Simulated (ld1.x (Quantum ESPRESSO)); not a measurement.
# Pseudopotential generation for Ru: PAW, LDA (PW92)

Do these settings give a usable potential? It is generated, then checked for transferability, scattering, ghosts and hardness.

Method: ld1.x (Quantum ESPRESSO) 7.5, LDA (PW92), scalar-relativistic.

### 1 The atom and the settings

The settings as typed:

| Property | Result |
| --- | --- |
| element | ruthenium (Ru, Z = 44) |
| type | PAW |
| frozen core | [Ar] 3d10 |
| valence charge | 16 |
| reference configuration | 4s2 4p6 4d5 5s0 5p0 (charge +3) |
| partial waves | 4s (bound): rcut 1.30, rcutus 1.55 bohr; 5s (bound, empty): rcut 1.30, rcutus 1.55 bohr; 4p (bound): rcut 1.60, rcutus 2.20 bohr; 5p (bound, empty): rcut 1.60, rcutus 2.20 bohr; 4d (bound): rcut 1.40, rcutus 1.60 bohr; 4d channel at 1.6 Ry: rcut 1.40, rcutus 1.60 bohr |
| local potential | all-electron potential smoothed inside 1.50 bohr (lloc = -1) |
| core correction | Bessel-smoothed model core, default radius (core density twice the valence density) |
| augmentation charge | BG, radius 1.15 bohr |

The nodes and maxima of the atom's own shells, from an earlier all-electron run, set the scale for the radii.

All-electron outer shells of the reference configuration (LDA (PW92), scalar-relativistic, ld1.x):

```
shell  level (eV)  outermost node (bohr)  outermost maximum (bohr)
   3d     -309.09                      –                      0.30
   4s     -111.13                   0.48                      0.91
   4p      -80.84                   0.49                      0.98
   4d      -37.57                   0.48                      1.17
   5s      -29.03                   1.20                      2.29
   5p      -22.13                   1.33                      2.63
   4f       -9.83                      –                      3.42
```

### 2 The generation run

The input, Ru.in:

```
 &input
   title='Ru', zed=44., rel=1, dft='PW', iswitch=3,
   config='[Kr] 4d5 5s0 5p0',
   nld=3, rlderiv=2.40, eminld=-10.0, emaxld=5.0, deld=0.04
 /
 &inputp
   pseudotype=3, lpaw=.true., tm=.true., lloc=-1, rcloc=1.50,
   nlcc=.true., new_core_ps=.true.,
   which_augfun='BG', rmatch_augfun=1.15,
   file_pseudopw='Ru.UPF', file_wfcaegen='ae.wfc', file_wfcncgen='nc.wfc', file_beta='beta', file_chi='chi', file_wfcusgen='us.wfc'
 /
6
4S  1  0   2.00   0.00  1.30  1.55  0.0
5S  2  0   0.00   0.00  1.30  1.55  0.0
4P  2  1   6.00   0.00  1.60  2.20  0.0
5P  3  1   0.00   0.00  1.60  2.20  0.0
4D  3  2   5.00   0.00  1.40  1.60  0.0
4D  3  2   0.00   1.60  1.40  1.60  0.0
 &test
   configts(1)='4s2 4p6 4d5 5s0 5p0'
 /
```

The run is started by

```
$ ld1.x < Ru.in > Ru.out
```

Output in Ru.out (without the banner and most projector matrices):

```text
     Program LD1 v.7.5
     --------------------------- All-electron run ----------------------------

     Ru
     scalar relativistic calculation

     atomic number is 44.00
     dft =PW   lsd =0 sic =0 latt =0  beta=0.20 tr2=1.0E-14
     Exchange-correlation= PW
                           (   1   4   0   0   0   0   0)
     mesh =1233 r(mesh) = 101.06970 a.u. xmin = -7.00 dx = 0.01250
     1 Ry =  13.60569312 eV, c = 137.03599908

     n l     nl                  e(Ry)          e(Ha)          e(eV)
     1 0     1S 1( 2.00)     -1612.8646      -806.4323    -21944.1406
     2 0     2S 1( 2.00)      -234.2085      -117.1043     -3186.5690
     2 1     2P 1( 6.00)      -210.1817      -105.0908     -2859.6674
     3 0     3S 1( 2.00)       -43.3561       -21.6780      -589.8894
     3 1     3P 1( 6.00)       -35.4609       -17.7304      -482.4700
     4 0     4S 1( 2.00)        -8.1681        -4.0840      -111.1325
     4 1     4P 1( 6.00)        -5.9414        -2.9707       -80.8364
     3 2     3D 1(10.00)       -22.7174       -11.3587      -309.0859
     4 2     4D 1( 5.00)        -2.7612        -1.3806       -37.5687
     5 0     5S 1( 0.00)        -2.1335        -1.0667       -29.0274
     5 1     5P 1( 0.00)        -1.6266        -0.8133       -22.1312

     final scf error:  9.3E-15 reached in  23 iterations

     Etot =   -9048.374785 Ry,   -4524.187393 Ha, -123109.410589 eV

     Ekin =    9354.582859 Ry,    4677.291429 Ha,  127275.583669 eV
     Encl =  -21731.404772 Ry,  -10865.702386 Ha, -295670.824462 eV
     Eh   =    3583.957345 Ry,    1791.978673 Ha,   48762.223807 eV
     Exc  =    -255.510217 Ry,    -127.755109 Ha,   -3476.393603 eV

     normalization and overlap integrals

     s(1S/1S) =  1.000000  <r> =   0.0335  <r2> =    0.0015  r(max) =   0.0216
     s(2S/2S) =  1.000000  <r> =   0.1458  <r2> =    0.0251  r(max) =   0.1229
     s(2P/2P) =  1.000000  <r> =   0.1270  <r2> =    0.0197  r(max) =   0.0981
     s(3S/3S) =  1.000000  <r> =   0.4034  <r2> =    0.1863  r(max) =   0.3600
     s(3P/3P) =  1.000000  <r> =   0.4035  <r2> =    0.1893  r(max) =   0.3555
     s(4S/4S) =  1.000000  <r> =   1.0094  <r2> =    1.1537  r(max) =   0.9078
     s(4P/4P) =  1.000000  <r> =   1.1079  <r2> =    1.4030  r(max) =   0.9785
     s(3D/3D) =  1.000000  <r> =   0.3843  <r2> =    0.1769  r(max) =   0.3022
     s(4D/4D) =  1.000000  <r> =   1.4403  <r2> =    2.4423  r(max) =   1.1657
     s(5S/5S) =  1.000000  <r> =   2.5038  <r2> =    7.0103  r(max) =   2.2894
     s(5P/5P) =  1.000000  <r> =   2.8983  <r2> =    9.4190  r(max) =   2.6269

     ------------------------ End of All-electron run ------------------------

     --------------------- Generating PAW atomic setup --------------------

      Generating local potential from pseudized AE potential:
      Matching radius rcloc =   1.5000

      Local pseudo, rcloc= 1.516 Estimated cut-off energy=    10.23 Ry

      Computing core charge for nlcc:

       r > 0.66 : true rho core
      Core charge pseudized with two Bessel functions
      Integrated core pseudo-charge :  16.37
      Wfc-us  4S rcutus= 1.554  Estimated cut-off energy=    22.52 Ry
      Wfc-us  5S rcutus= 1.554  Estimated cut-off energy=    45.36 Ry
      Wfc-us  4P rcutus= 2.205  Estimated cut-off energy=    18.35 Ry
      Wfc-us  5P rcutus= 2.205  Estimated cut-off energy=    14.42 Ry
      Wfc-us  4D rcutus= 1.593  Estimated cut-off energy=    45.34 Ry
      Wfc-us  4D rcutus= 1.593  Estimated cut-off energy=    76.82 Ry

     Required augmentation: BG   radius:    1.150000
     Message from routine us2paw:
     WARNING: using Bloechl style augmentation functions is not a good idea, as analytical overlap are not implemented in pwscf: use BESSEL or GAUSS instead.
     Message from routine us2paw:
     WARNING: using Bloechl style augmentation functions is not a good idea, as analytical overlap are not implemented in pwscf: use BESSEL or GAUSS instead.
     Message from routine us2paw:
     WARNING: using Bloechl style augmentation functions is not a good idea, as analytical overlap are not implemented in pwscf: use BESSEL or GAUSS instead.
     Message from routine us2paw:
     WARNING: using Bloechl style augmentation functions is not a good idea, as analytical overlap are not implemented in pwscf: use BESSEL or GAUSS instead.
     [... 1 repeated line left out ...]
     WARNING: using Bloechl style augmentation functions is not a good idea, as analytical overlap are not implemented in pwscf: use BESSEL or GAUSS instead.
     [... 1 repeated line left out ...]
     WARNING: using Bloechl style augmentation functions is not a good idea, as analytical overlap are not implemented in pwscf: use BESSEL or GAUSS instead.
     [... 1 repeated line left out ...]
     WARNING: using Bloechl style augmentation functions is not a good idea, as analytical overlap are not implemented in pwscf: use BESSEL or GAUSS instead.
     [... 1 repeated line left out ...]
     WARNING: using Bloechl style augmentation functions is not a good idea, as analytical overlap are not implemented in pwscf: use BESSEL or GAUSS instead.
     [... 1 repeated line left out ...]
     WARNING: using Bloechl style augmentation functions is not a good idea, as analytical overlap are not implemented in pwscf: use BESSEL or GAUSS instead.
     [... 1 repeated line left out ...]
     WARNING: using Bloechl style augmentation functions is not a good idea, as analytical overlap are not implemented in pwscf: use BESSEL or GAUSS instead.
     [... 1 repeated line left out ...]
     WARNING: using Bloechl style augmentation functions is not a good idea, as analytical overlap are not implemented in pwscf: use BESSEL or GAUSS instead.
     [... 1 repeated line left out ...]
     WARNING: using Bloechl style augmentation functions is not a good idea, as analytical overlap are not implemented in pwscf: use BESSEL or GAUSS instead.
     [... 1 repeated line left out ...]
     WARNING: using Bloechl style augmentation functions is not a good idea, as analytical overlap are not implemented in pwscf: use BESSEL or GAUSS instead.
     [... 1 repeated line left out ...]
     WARNING: using Bloechl style augmentation functions is not a good idea, as analytical overlap are not implemented in pwscf: use BESSEL or GAUSS instead.
     [... 1 repeated line left out ...]
     WARNING: using Bloechl style augmentation functions is not a good idea, as analytical overlap are not implemented in pwscf: use BESSEL or GAUSS instead.
     [... 1 repeated line left out ...]
     WARNING: using Bloechl style augmentation functions is not a good idea, as analytical overlap are not implemented in pwscf: use BESSEL or GAUSS instead.
     [... 1 repeated line left out ...]
     WARNING: using Bloechl style augmentation functions is not a good idea, as analytical overlap are not implemented in pwscf: use BESSEL or GAUSS instead.
     [... 1 repeated line left out ...]
     WARNING: using Bloechl style augmentation functions is not a good idea, as analytical overlap are not implemented in pwscf: use BESSEL or GAUSS instead.
     [... 1 repeated line left out ...]
     WARNING: using Bloechl style augmentation functions is not a good idea, as analytical overlap are not implemented in pwscf: use BESSEL or GAUSS instead.
     [... 1 repeated line left out ...]
     WARNING: using Bloechl style augmentation functions is not a good idea, as analytical overlap are not implemented in pwscf: use BESSEL or GAUSS instead.
     [... 1 repeated line left out ...]
     WARNING: using Bloechl style augmentation functions is not a good idea, as analytical overlap are not implemented in pwscf: use BESSEL or GAUSS instead.
     [... 1 repeated line left out ...]
     WARNING: using Bloechl style augmentation functions is not a good idea, as analytical overlap are not implemented in pwscf: use BESSEL or GAUSS instead.
     [... 1 repeated line left out ...]
     WARNING: using Bloechl style augmentation functions is not a good idea, as analytical overlap are not implemented in pwscf: use BESSEL or GAUSS instead.
     [... 1 repeated line left out ...]
     WARNING: using Bloechl style augmentation functions is not a good idea, as analytical overlap are not implemented in pwscf: use BESSEL or GAUSS instead.
     [... 1 repeated line left out ...]
     WARNING: using Bloechl style augmentation functions is not a good idea, as analytical overlap are not implemented in pwscf: use BESSEL or GAUSS instead.
     [... 1 repeated line left out ...]
     WARNING: using Bloechl style augmentation functions is not a good idea, as analytical overlap are not implemented in pwscf: use BESSEL or GAUSS instead.
     Gaussians generated with zeta:    23.396148

     Estimated PAW energy = -417.763329 Ryd

     The PAW screened D coefficients
    12.03219     6.42758     0.00000     0.00000     0.00000     0.00000
     6.42758     3.26464     0.00000     0.00000     0.00000     0.00000
     0.00000     0.00000    -3.09802    -1.21543     0.00000     0.00000
     0.00000     0.00000    -1.21543     0.20562     0.00000     0.00000
     0.00000     0.00000     0.00000     0.00000    -0.41461    -0.10752
     0.00000     0.00000     0.00000     0.00000    -0.10752    -0.49705

     The PAW descreened D coefficients (US)
    -5.73683    -3.85043     0.00000     0.00000     0.00000     0.00000
    -3.85043    -2.65874     0.00000     0.00000     0.00000     0.00000
     0.00000     0.00000    14.45324     7.09428     0.00000     0.00000
     0.00000     0.00000     7.09428     1.53267     0.00000     0.00000
     0.00000     0.00000     0.00000     0.00000     1.50087    -0.34320
     0.00000     0.00000     0.00000     0.00000    -0.34320    -2.70751

     ------------------- End of pseudopotential generation -------------------

     [... the all-electron block is printed once more ...]


     Computing logarithmic derivative in   2.39188
     Computing logarithmic derivative in   2.39188
     Computing the partial wave expansion
     R is outside the sphere for l=    0 j= 0.00
     R is outside the sphere for l=    0 j= 0.00
     R is outside the sphere for l=    1 j= 0.00
     R is outside the sphere for l=    1 j= 0.00
     R is outside the sphere for l=    2 j= 0.00
     R is outside the sphere for l=    2 j= 0.00

     ---------------------- Testing the pseudopotential ----------------------

     Ru
     scalar relativistic calculation

     atomic number is 44.00   valence charge is 16.00
     dft = SLA  PW   NOGX NOGC   lsd =0 sic =0 latt =0  beta=0.20 tr2=1.0E-14
     mesh =1233 r(mesh) = 101.06970 xmin = -7.00 dx = 0.01250

     n l     nl             e AE (Ry)        e PS (Ry)    De AE-PS (Ry)
     1 0     4S   1( 2.00)       -8.16809       -8.16809        0.00000
     2 1     4P   1( 6.00)       -5.94136       -5.94137        0.00000
     3 2     4D   1( 5.00)       -2.76125       -2.76126        0.00001
     2 0     5S   1( 0.00)       -2.13347       -2.13346       -0.00001
     3 1     5P   1( 0.00)       -1.62661       -1.62662        0.00000

     eps = 2.4E-15  iter =  4

     Etot =   -9048.374785 Ry,   -4524.187393 Ha, -123109.410589 eV
     Etotps =  -417.763350 Ry,    -208.881675 Ha,   -5683.959944 eV

     Ekin =     258.686126 Ry,     129.343063 Ha,    3519.604043 eV
     Encl =    -546.465235 Ry,    -273.232618 Ha,   -7435.038294 eV
     Ehrt =     125.525966 Ry,      62.762983 Ha,    1707.867778 eV
     Ecxc =    -255.510207 Ry,    -127.755104 Ha,   -3476.393472 eV
     (Ecc =     -67.286768 Ry,     -33.643384 Ha,    -915.483117 eV)

     ---------------------- End of pseudopotential test ----------------------
```

Run time: 3.8 s. Hardware: 1 thread of Neoverse-V2, shared host. This counts the later configuration tests of the new file too.

Partial waves on a coarse radial grid (AE all-electron, PS pseudo):

```
r (bohr)    4s AE   4s PS    4d AE   4d PS
   0.110   0.3979  0.3387  -0.2136  0.0034
   0.220  -0.3821  0.6547  -0.4378  0.0261
   0.330  -0.6208  0.9278  -0.3612  0.0822
   0.440  -0.2107  1.1420  -0.1101  0.1769
   0.550   0.3529  1.2876   0.1798  0.3052
   0.660   0.8002  1.3614   0.4371  0.4531
   0.770   1.0613  1.3668   0.6348  0.6014
   0.880   1.1578  1.3132   0.7701  0.7306
   0.990   1.1384  1.2140   0.8505  0.8258
   1.100   1.0495  1.0851   0.8871  0.8794
   1.210   0.9268  0.9423   0.8910  0.8933
   1.320   0.7939  0.7992   0.8716  0.8756
   1.430   0.6651  0.6660   0.8363  0.8380
   1.540   0.5477  0.5477   0.7909  0.7910
   1.650   0.4452  0.4452   0.7394  0.7394
   1.760   0.3579  0.3579   0.6850  0.6850
   1.870   0.2854  0.2854   0.6298  0.6298
   1.980   0.2259  0.2259   0.5754  0.5754
   2.090   0.1777  0.1777   0.5228  0.5228
   2.200   0.1390  0.1390   0.4728  0.4728
   2.310   0.1083  0.1083   0.4257  0.4257
   2.420   0.0841  0.0841   0.3819  0.3819
   2.530   0.0650  0.0650   0.3414  0.3414
   2.640   0.0501  0.0501   0.3043  0.3043
   2.750   0.0385  0.0385   0.2704  0.2704
   2.860   0.0295  0.0295   0.2397  0.2397
```

[end of part 1 of 2]
